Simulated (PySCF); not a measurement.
# IrF6−: ligand-field states, spin distribution, part 3 of 3

PySCF 2.14.0. Atoms count from 0.

## Step 6: Spin distribution: unrestricted DFT, spin states

The job: settings as JSON, then the geometry in Å.

```
{"job": {"kind": "spin", "xc": "B3LYP"}, "charge": -1, "metal": "Ir", "open_shell": "d4"}
Ir     0.000000     0.000000     0.000000
F     -0.000000     1.884946     0.000000
F      0.000000    -1.884946    -0.000000
F     -0.000000    -0.000000     1.884946
F      0.000000     0.000000    -1.884946
F      1.884946     0.000000    -0.000000
F     -1.884946    -0.000000     0.000000
```

With the program's defaults for keys left out, this is: unrestricted DFT energies of the spin multiplicities at one geometry, beside CASSCF and NEVPT2 of the metal shell.

The log of the run:

```text
multiplicity 5
final grid: 85216 points
cycle   1  E = -18428.8836014799  dE = -9.741e-03  |g| = 4.991e-01  |ddm| = 7.653e-01
cycle   2  E = -18428.5946527043  dE =  2.889e-01  |g| = 1.053e+00  |ddm| = 1.029e+00
cycle   3  E = -18428.9685294459  dE = -3.739e-01  |g| = 1.044e-01  |ddm| = 6.717e-01
cycle   4  E = -18428.9702485914  dE = -1.719e-03  |g| = 6.417e-02  |ddm| = 1.060e-01
cycle   5  E = -18428.9715604286  dE = -1.312e-03  |g| = 1.460e-02  |ddm| = 5.068e-02
cycle   6  E = -18428.9716268901  dE = -6.646e-05  |g| = 4.865e-03  |ddm| = 1.225e-02
cycle   7  E = -18428.9716331518  dE = -6.262e-06  |g| = 1.901e-03  |ddm| = 3.836e-03
cycle   8  E = -18428.9716345855  dE = -1.434e-06  |g| = 7.160e-04  |ddm| = 2.839e-03
cycle   9  E = -18428.9716352112  dE = -6.257e-07  |g| = 3.277e-04  |ddm| = 2.721e-03
converged SCF energy = -18428.9716352112
multiplicity 3
final grid: 85216 points
cycle   1  E = -18429.0396823208  dE = -4.637e-02  |g| = 3.692e-01  |ddm| = 6.747e-01
cycle   2  E = -18428.8779507856  dE =  1.617e-01  |g| = 7.854e-01  |ddm| = 7.357e-01
cycle   3  E = -18429.0849245735  dE = -2.070e-01  |g| = 8.356e-02  |ddm| = 4.944e-01
cycle   4  E = -18429.0859784144  dE = -1.054e-03  |g| = 3.631e-02  |ddm| = 6.366e-02
cycle   5  E = -18429.0863634540  dE = -3.850e-04  |g| = 1.098e-02  |ddm| = 2.674e-02
cycle   6  E = -18429.0863992638  dE = -3.581e-05  |g| = 3.560e-03  |ddm| = 7.336e-03
cycle   7  E = -18429.0864035750  dE = -4.311e-06  |g| = 2.947e-04  |ddm| = 2.285e-03
cycle   8  E = -18429.0864036302  dE = -5.524e-08  |g| = 6.394e-05  |ddm| = 3.813e-04
converged SCF energy = -18429.0864036302
multiplicity 1
final grid: 85216 points
cycle   1  E = -18428.9834150892  dE = -4.548e-02  |g| = 4.140e-01  |ddm| = 7.175e-01
cycle   2  E = -18428.7511331704  dE =  2.323e-01  |g| = 9.273e-01  |ddm| = 8.404e-01
cycle   3  E = -18429.0421106610  dE = -2.910e-01  |g| = 8.657e-02  |ddm| = 5.671e-01
cycle   4  E = -18429.0437346406  dE = -1.624e-03  |g| = 2.954e-02  |ddm| = 6.623e-02
cycle   5  E = -18429.0439627638  dE = -2.281e-04  |g| = 8.366e-03  |ddm| = 1.958e-02
cycle   6  E = -18429.0439831559  dE = -2.039e-05  |g| = 3.139e-03  |ddm| = 5.525e-03
cycle   7  E = -18429.0439862082  dE = -3.052e-06  |g| = 2.047e-04  |ddm| = 1.905e-03
cycle   8  E = -18429.0439862668  dE = -5.855e-08  |g| = 7.533e-05  |ddm| = 7.601e-04
converged SCF energy = -18429.0439862668
```

It took 42 s on 1 thread of Arm Neoverse V1, shared host; peak memory 0.82 GiB.

## Step 7: Spin distribution: unrestricted DFT, spin states

The job, as its differences from that of step 6:

```diff
@@ -1,2 +1,2 @@
-{"job": {"kind": "spin", "xc": "B3LYP"}, "charge": -1, "metal": "Ir", "open_shell": "d4"}
+{"job": {"kind": "spin", "xc": "PBE0"}, "charge": -1, "metal": "Ir", "open_shell": "d4"}
 Ir     0.000000     0.000000     0.000000
```

Level: unrestricted DFT energies of the spin multiplicities at one geometry, beside CASSCF and NEVPT2 of the metal shell.

The log of the run:

```text
multiplicity 5
final grid: 85216 points
cycle   1  E = -18426.5976084513  dE = -1.992e-02  |g| = 4.485e-01  |ddm| = 6.988e-01
cycle   2  E = -18426.4039886407  dE =  1.936e-01  |g| = 8.786e-01  |ddm| = 8.702e-01
cycle   3  E = -18426.6633748229  dE = -2.594e-01  |g| = 8.813e-02  |ddm| = 5.716e-01
cycle   4  E = -18426.6641438998  dE = -7.691e-04  |g| = 4.475e-02  |ddm| = 7.368e-02
cycle   5  E = -18426.6647873230  dE = -6.434e-04  |g| = 1.016e-02  |ddm| = 3.525e-02
cycle   6  E = -18426.6648217267  dE = -3.440e-05  |g| = 3.338e-03  |ddm| = 8.805e-03
cycle   7  E = -18426.6648252157  dE = -3.489e-06  |g| = 1.173e-03  |ddm| = 2.906e-03
cycle   8  E = -18426.6648259000  dE = -6.843e-07  |g| = 8.560e-04  |ddm| = 2.568e-03
converged SCF energy = -18426.6648259000
multiplicity 3
final grid: 85216 points
cycle   1  E = -18426.7381259539  dE = -4.432e-02  |g| = 3.522e-01  |ddm| = 6.227e-01
cycle   2  E = -18426.6194600541  dE =  1.187e-01  |g| = 6.843e-01  |ddm| = 6.492e-01
cycle   3  E = -18426.7762793448  dE = -1.568e-01  |g| = 8.210e-02  |ddm| = 4.436e-01
cycle   4  E = -18426.7769449780  dE = -6.656e-04  |g| = 2.583e-02  |ddm| = 4.654e-02
cycle   5  E = -18426.7771452688  dE = -2.003e-04  |g| = 7.959e-03  |ddm| = 1.843e-02
cycle   6  E = -18426.7771651075  dE = -1.984e-05  |g| = 2.550e-03  |ddm| = 5.564e-03
cycle   7  E = -18426.7771674151  dE = -2.308e-06  |g| = 3.518e-04  |ddm| = 1.751e-03
cycle   8  E = -18426.7771675084  dE = -9.328e-08  |g| = 7.653e-05  |ddm| = 5.312e-04
converged SCF energy = -18426.7771675084
multiplicity 1
final grid: 85216 points
cycle   1  E = -18426.6795678912  dE = -4.412e-02  |g| = 3.973e-01  |ddm| = 6.663e-01
cycle   2  E = -18426.5009052714  dE =  1.787e-01  |g| = 8.264e-01  |ddm| = 7.567e-01
cycle   3  E = -18426.7307423732  dE = -2.298e-01  |g| = 8.088e-02  |ddm| = 5.145e-01
cycle   4  E = -18426.7315991269  dE = -8.568e-04  |g| = 2.268e-02  |ddm| = 4.953e-02
cycle   5  E = -18426.7317390887  dE = -1.400e-04  |g| = 7.139e-03  |ddm| = 1.515e-02
cycle   6  E = -18426.7317546279  dE = -1.554e-05  |g| = 1.983e-03  |ddm| = 4.417e-03
cycle   7  E = -18426.7317558057  dE = -1.178e-06  |g| = 2.410e-04  |ddm| = 1.164e-03
cycle   8  E = -18426.7317558302  dE = -2.447e-08  |g| = 3.232e-05  |ddm| = 2.668e-04
converged SCF energy = -18426.7317558302
```

Wall time 40 s (1 thread of Arm Neoverse V1, shared host); peak memory 0.82 GiB.

## Step 8: Ligand-field states: state-averaged CASSCF (basis x2c-TZVPall) in dichloromethane

The job, as its differences from that of step 7:

```diff
@@ -1,2 +1,2 @@
-{"job": {"kind": "spin", "xc": "PBE0"}, "charge": -1, "metal": "Ir", "open_shell": "d4"}
+{"job": {"kind": "lf", "basis": "x2c-TZVPall", "nevpt": true, "solvent": "dichloromethane"}, "charge": -1, "metal": "Ir", "open_shell": "d4"}
 Ir     0.000000     0.000000     0.000000
```

Method: state-averaged CASSCF of the metal d shell, SC-NEVPT2 on the averaged canonical orbitals, state-interaction spin-orbit coupling.

The log of the run:

```text
basis functions 267, electrons 132, active (4e, 5o)
stage 1: DIIS on the effective Fock matrix, level shift 0.30
cycle   1  E = -18420.5716088567  dE = -1.842e+04  max|g| = 1.507e+00
cycle   2  E = -18421.4100174271  dE = -8.384e-01  max|g| = 1.035e+00
cycle   3  E = -18423.3862123962  dE = -1.976e+00  max|g| = 5.768e-01
cycle   4  E = -18423.7976383078  dE = -4.114e-01  max|g| = 1.995e-01
cycle   5  E = -18423.8320572085  dE = -3.442e-02  max|g| = 1.427e-01
cycle   6  E = -18423.8525676512  dE = -2.051e-02  max|g| = 3.547e-02
cycle   7  E = -18423.8545268482  dE = -1.959e-03  max|g| = 1.509e-02
cycle   8  E = -18423.8549274557  dE = -4.006e-04  max|g| = 7.877e-03
cycle   9  E = -18423.8550252081  dE = -9.775e-05  max|g| = 3.313e-03
cycle  10  E = -18423.8550377356  dE = -1.253e-05  max|g| = 2.740e-03
cycle  11  E = -18423.8550441874  dE = -6.452e-06  max|g| = 1.618e-03
cycle  12  E = -18423.8550463813  dE = -2.194e-06  max|g| = 1.093e-03
cycle  13  E = -18423.8550472355  dE = -8.542e-07  max|g| = 6.821e-04
cycle  14  E = -18423.8550476457  dE = -4.102e-07  max|g| = 4.698e-04
cycle  15  E = -18423.8550478038  dE = -1.581e-07  max|g| = 2.801e-04
cycle  16  E = -18423.8550478715  dE = -6.773e-08  max|g| = 1.873e-04
cycle  17  E = -18423.8550478984  dE = -2.688e-08  max|g| = 1.181e-04
cycle  18  E = -18423.8550479099  dE = -1.154e-08  max|g| = 8.496e-05
cycle  19  E = -18423.8550479149  dE = -4.977e-09  max|g| = 5.632e-05
cycle  20  E = -18423.8550479171  dE = -2.172e-09  max|g| = 3.944e-05
cycle  21  E = -18423.8550479180  dE = -9.422e-10  max|g| = 2.622e-05
cycle  22  E = -18423.8550479185  dE = -4.438e-10  max|g| = 1.786e-05
cycle  23  E = -18423.8550479187  dE = -1.965e-10  max|g| = 1.182e-05
cycle  24  E = -18423.8550479187  dE = -5.821e-11  max|g| = 7.820e-06
converged average energy = -18423.8550479187

 mult deg   label        CASSCF/cm-1   NEVPT2/cm-1
   3   3   3T1g                0.0           0.0
   1   3   1T2g             8320.3        7614.1
   1   2   1Eg              9879.2        8373.5
   1   1   1A1g            20332.4       17683.6
   5   2   5Eg             22748.2       25273.4
   3   2   3Eg             35924.7       36790.3
   3   3   3T1g            37271.8       38354.0
   3   3   3T2g            37885.3       39014.4
   3   1   3A1g            39057.5       39555.6
   3   1   3A2g            40323.2       40518.0
   3   2   3Eg             41270.0       40890.8
   1   3   1T2g            43548.4       43936.9
   1   1   1A2g            43724.8       43982.1
   1   3   1T1g            45280.7       45262.2
   1   2   1Eg             46816.0       45913.3
   3   3   3T2g            52606.4       48800.9
   3   3   3T1g            52591.6       49407.4
   1   1   1A1g            52635.8       49559.4
   1   3   1T1g            59450.3       54522.3
   1   3   1T2g            60971.0       55790.4
   5   3   5T2g            61398.3       65947.8
   3   3   3T1g            75497.8       76883.1
   3   3   3T2g            75389.1       77373.5
   3   3   3T2g            80785.0       79427.3
   3   2   3Eg             78902.4       79755.0
   3   3   3T1g            80251.5       80167.2
   1   3   1T2g            80928.3       82330.9
   1   2   1Eg             82681.9       82816.7
   1   1   1A1g            83659.9       83386.3
   1   3   1T2g            88044.4       86112.7
   1   3   1T1g            90340.7       87120.0
   1   1   1A2g            90848.0       87307.4
   3   3   3T1g            95800.1       88831.6
   3   1   3A2g            93569.9       90618.6
   1   2   1Eg             98880.0       93297.8
   1   3   1T2g           106819.0       97133.5
   1   2   1Eg            117107.3      102978.0
   1   1   1A1g           123312.6      108785.8
   3   3   3T1g           117520.9      117856.1
   3   3   3T2g           123958.5      121735.7
   1   3   1T1g           121880.1      122474.2
   1   3   1T2g           133524.7      128698.0
   1   1   1A1g           165343.2      163018.9

spin-orbit levels / cm-1
      0.00  x1  3T1g 0.85 1A1g 0.08 5Eg 0.03
   4438.89  x3  3T1g 0.95
   7263.11  x3  3T1g 0.77 1T2g 0.19
   7525.34  x2  3T1g 0.82 1Eg 0.13
  15769.49  x3  1T2g 0.76 3T1g 0.19
  16229.75  x2  1Eg 0.82 3T1g 0.14
  26244.77  x1  1A1g 0.84 3T1g 0.09 3T1g 0.04
  32181.35  x1  5Eg 0.95 3T2g 0.03
  32236.12  x3  5Eg 0.92
  32310.22  x2  5Eg 0.90
  32365.39  x3  5Eg 0.88
  32477.08  x1  5Eg 0.85 3T1g 0.05 3T1g 0.03
  41233.30  x3  3Eg 0.45 3T1g 0.22 3T2g 0.13
  43154.61  x1  3T1g 0.84 5Eg 0.07 1A1g 0.04
  43525.02  x3  3Eg 0.75 3Eg 0.07 3T2g 0.04
  43739.41  x3  3T1g 0.43 3T2g 0.16 3Eg 0.16
  44580.19  x2  3T2g 0.76 3T1g 0.06 3T1g 0.05
  45752.34  x3  3T2g 0.58 3Eg 0.29 3T1g 0.07
  45839.71  x3  3Eg 0.33 3T2g 0.33 1T2g 0.11
  46540.53  x3  3A2g 0.40 3T1g 0.26 3T2g 0.11
  47243.48  x3  3A1g 0.77 3T1g 0.13
  47462.64  x2  3T1g 0.87 3T2g 0.05
  47490.22  x3  3A2g 0.40 3T1g 0.40 1T2g 0.03
  48599.17  x3  3Eg 0.90 3T1g 0.03
  48785.93  x1  3T2g 0.76 1A2g 0.18 3T2g 0.04
  48969.34  x3  3Eg 0.36 3T2g 0.33 3T1g 0.19
```

Run time: 52 s. Hardware: 1 thread of Arm Neoverse V1, shared host; peak memory 1.1 GiB.

Warnings kept with the result: strongly covalent, metal-shell active space is small for this complex.

Key values:

```csv
quantity,value
spin-orbit constant ζ,4018 cm⁻¹
```

Powder susceptibility:

```csv
T (K),χT (cm³ K/mol),μ(eff)
2,0.001,0.09
20,0.011,0.29
100,0.054,0.66
300,0.162,1.14
```

## Step 9: Ligand-field states: state-averaged CASSCF (avg hs) in dichloromethane

The job: settings as JSON, then the geometry in Å.

```
{"job": {"kind": "lf", "basis": {"metal": "x2c-TZVPall", "ligand": "x2c-SVPall"}, "nevpt": true, "solvent": "dichloromethane", "avg": "hs"}, "charge": -1, "metal": "Ir", "open_shell": "d4"}
Ir     0.000000     0.000000     0.000000
F     -0.000000     1.884946     0.000000
F      0.000000    -1.884946    -0.000000
F     -0.000000    -0.000000     1.884946
F      0.000000     0.000000    -1.884946
F      1.884946     0.000000    -0.000000
F     -1.884946    -0.000000     0.000000
```

Method: state-averaged CASSCF of the metal d shell, SC-NEVPT2 on the averaged canonical orbitals, state-interaction spin-orbit coupling.

The log of the run:

```text
basis functions 165, electrons 132, active (4e, 5o)
stage 1: DIIS on the effective Fock matrix, level shift 0.30
cycle   1  E = -18420.0915423662  dE = -1.842e+04  max|g| = 1.581e+00
cycle   2  E = -18420.9300211762  dE = -8.385e-01  max|g| = 1.202e+00
cycle   3  E = -18422.8864030095  dE = -1.956e+00  max|g| = 5.010e-01
cycle   4  E = -18423.1241640137  dE = -2.378e-01  max|g| = 2.143e-01
cycle   5  E = -18423.1690111077  dE = -4.485e-02  max|g| = 1.282e-01
cycle   6  E = -18423.1871529949  dE = -1.814e-02  max|g| = 3.690e-02
cycle   7  E = -18423.1896037085  dE = -2.451e-03  max|g| = 1.480e-02
cycle   8  E = -18423.1899358862  dE = -3.322e-04  max|g| = 1.144e-02
cycle   9  E = -18423.1901351636  dE = -1.993e-04  max|g| = 4.891e-03
cycle  10  E = -18423.1901503850  dE = -1.522e-05  max|g| = 4.968e-03
cycle  11  E = -18423.1901654580  dE = -1.507e-05  max|g| = 3.922e-03
cycle  12  E = -18423.1901753321  dE = -9.874e-06  max|g| = 2.634e-03
cycle  13  E = -18423.1901789145  dE = -3.582e-06  max|g| = 2.175e-03
cycle  14  E = -18423.1901816860  dE = -2.771e-06  max|g| = 1.641e-03
cycle  15  E = -18423.1901831024  dE = -1.416e-06  max|g| = 1.256e-03
cycle  16  E = -18423.1901839577  dE = -8.553e-07  max|g| = 8.842e-04
cycle  17  E = -18423.1901843465  dE = -3.888e-07  max|g| = 6.890e-04
cycle  18  E = -18423.1901845821  dE = -2.355e-07  max|g| = 5.322e-04
cycle  19  E = -18423.1901847096  dE = -1.276e-07  max|g| = 4.173e-04
cycle  20  E = -18423.1901847868  dE = -7.720e-08  max|g| = 3.267e-04
cycle  21  E = -18423.1901848341  dE = -4.728e-08  max|g| = 2.549e-04
cycle  22  E = -18423.1901848626  dE = -2.850e-08  max|g| = 1.992e-04
cycle  23  E = -18423.1901848804  dE = -1.784e-08  max|g| = 1.497e-04
cycle  24  E = -18423.1901848912  dE = -1.080e-08  max|g| = 1.195e-04
cycle  25  E = -18423.1901848977  dE = -6.432e-09  max|g| = 9.247e-05
cycle  26  E = -18423.1901849016  dE = -3.904e-09  max|g| = 7.121e-05
cycle  27  E = -18423.1901849039  dE = -2.368e-09  max|g| = 5.471e-05
cycle  28  E = -18423.1901849053  dE = -1.379e-09  max|g| = 4.202e-05
cycle  29  E = -18423.1901849061  dE = -7.894e-10  max|g| = 3.241e-05
cycle  30  E = -18423.1901849066  dE = -4.839e-10  max|g| = 1.968e-05
cycle  31  E = -18423.1901849069  dE = -2.838e-10  max|g| = 1.948e-05
cycle  32  E = -18423.1901849071  dE = -1.746e-10  max|g| = 1.514e-05
cycle  33  E = -18423.1901849072  dE = -9.459e-11  max|g| = 1.177e-05
cycle  34  E = -18423.1901849072  dE = -6.185e-11  max|g| = 9.161e-06
converged average energy = -18423.1901849072

 mult deg   label        CASSCF/cm-1   NEVPT2/cm-1
   3   3   3T1g                0.0           0.0
   1   3   1T2g             8728.9        7850.0
   1   2   1Eg             10142.8        8689.6
   1   1   1A1g            21046.8       18311.2
   5   2   5Eg             22341.6       26396.8
   3   2   3Eg             36011.1       38157.8
   3   3   3T1g            37535.4       39765.5
   3   3   3T2g            38190.2       40399.4
   3   1   3A1g            39446.4       41056.8
   3   1   3A2g            40734.3       42063.8
   3   2   3Eg             41692.8       42414.7
   1   3   1T2g            43998.5       45438.7
   1   1   1A2g            44245.5       45588.7
   1   3   1T1g            45851.0       46778.1
   1   2   1Eg             47458.0       47561.1
   3   3   3T2g            53195.0       50842.7
   1   1   1A1g            53615.6       51242.9
   3   3   3T1g            53172.0       51446.8
   1   3   1T1g            60250.7       56707.3
   1   3   1T2g            61875.3       57993.6
   5   3   5T2g            61574.6       68269.9
   3   3   3T1g            76137.3       79574.0
   3   3   3T2g            76027.5       79931.5
   3   3   3T2g            81452.8       82356.2
   3   2   3Eg             79622.9       82522.2
   3   3   3T1g            81228.1       82857.3
   1   3   1T2g            81769.1       85033.4
   1   2   1Eg             83607.4       85625.9
   1   1   1A1g            84639.0       86189.0
   1   3   1T2g            89220.6       89037.4
   1   3   1T1g            91514.3       90247.0
   1   1   1A2g            91795.1       90576.5
   3   3   3T1g            96664.6       92520.9
   3   1   3A2g            95064.9       93563.7
   1   2   1Eg            100229.2       96684.6
   1   3   1T2g           108299.2      100979.1
   1   2   1Eg            118632.2      107426.1
   1   1   1A1g           125153.2      113391.8
   3   3   3T1g           118912.4      121598.1
   3   3   3T2g           125379.9      125863.7
   1   3   1T1g           123387.2      126303.7
   1   3   1T2g           135294.1      132909.9
   1   1   1A1g           167739.0      167745.1

spin-orbit levels / cm-1
      0.00  x1  3T1g 0.85 1A1g 0.08 5Eg 0.03
   4551.75  x3  3T1g 0.95
   7441.92  x3  3T1g 0.77 1T2g 0.19
   7728.65  x2  3T1g 0.82 1Eg 0.13
  16214.71  x3  1T2g 0.76 3T1g 0.19
  16728.07  x2  1Eg 0.83 3T1g 0.13
  27106.92  x1  1A1g 0.85 3T1g 0.09 3T1g 0.04
  33459.09  x1  5Eg 0.95 3T2g 0.03
  33511.22  x3  5Eg 0.92
  33583.55  x2  5Eg 0.91
  33634.75  x3  5Eg 0.88
  33738.93  x1  5Eg 0.86 3T1g 0.05 3T1g 0.03
  42709.25  x3  3Eg 0.45 3T1g 0.22 3T2g 0.13
  44661.23  x1  3T1g 0.84 5Eg 0.06 1A1g 0.04
  45042.83  x3  3Eg 0.76 3Eg 0.06 3T2g 0.03
  45303.37  x3  3T1g 0.44 3T2g 0.17 3Eg 0.15
  46102.35  x2  3T2g 0.76 3T1g 0.06 3T1g 0.06
  47280.37  x3  3T2g 0.58 3Eg 0.29 3T1g 0.07
  47467.95  x3  3T2g 0.36 3Eg 0.32 1T2g 0.11
  48172.55  x3  3A2g 0.35 3T1g 0.31 3T2g 0.10
  48891.30  x3  3A1g 0.78 3T1g 0.13
  49079.19  x2  3T1g 0.87 3T2g 0.05
  49130.71  x3  3A2g 0.45 3T1g 0.36
  50281.54  x3  3Eg 0.90 3T1g 0.03
  50383.32  x1  3T2g 0.78 1A2g 0.17 3T2g 0.04
  50628.23  x3  3Eg 0.38 3T2g 0.32 3T1g 0.19
```

Run time: 26 s. Hardware: 1 thread of Arm Neoverse V1, shared host; peak memory 0.76 GiB.

Warnings kept with the result: strongly covalent, metal-shell active space is small for this complex.

In short:

```csv
quantity,value
spin-orbit constant ζ,4113 cm⁻¹
```

Powder susceptibility:

```csv
T (K),χT (cm³ K/mol),μ(eff)
2,0.001,0.09
20,0.011,0.29
100,0.053,0.65
300,0.159,1.13
```

## Step 10: Ligand field across the series

From the NEVPT2 states (cm⁻¹; the spread is that of the fitted one-electron ligand-field levels):

```csv
step,setting,ground state,next state,orbital spread,Racah B,ζ,"μ(eff), 300 K"
3,as given,3T1g,1T2g at 7606,39463,574,4014,1.14
8,basis x2c-TZVPall,3T1g,1T2g at 7614,38663,562,4018,1.14
9,avg hs,3T1g,1T2g at 7850,39868,598,4113,1.13
```

## Step 11: Summary of results

What follows sums up all 3 parts.

| quantity | value |
| --- | --- |
| rotational constants (main isotopes) | 1.89, 1.89, 1.84 GHz |
| spin-orbit constant ζ (step 3, state-averaged CASSCF in dichloromethane) | 4014 cm⁻¹ |
| ground multiplicity, μ(eff) at 300 K (step 3, 6 donors at 1.88 Å) | 3, 1.14 μB |
| ground multiplicity, μ(eff) at 300 K (step 8, 6 donors at 1.88 Å) | 3, 1.14 μB |
| ground multiplicity, μ(eff) at 300 K (step 9, 6 donors at 1.88 Å) | 3, 1.13 μB |

Relaxing lowered the energy by 0.062 eV in 7 steps; the close pair that moved most is Ir0–F1, from 1.859 to 1.900 Å. The next job takes another geometry, as its input shows. The bonding is strongly covalent, and an active space of the metal's shell alone is small for it, so these values are rough.
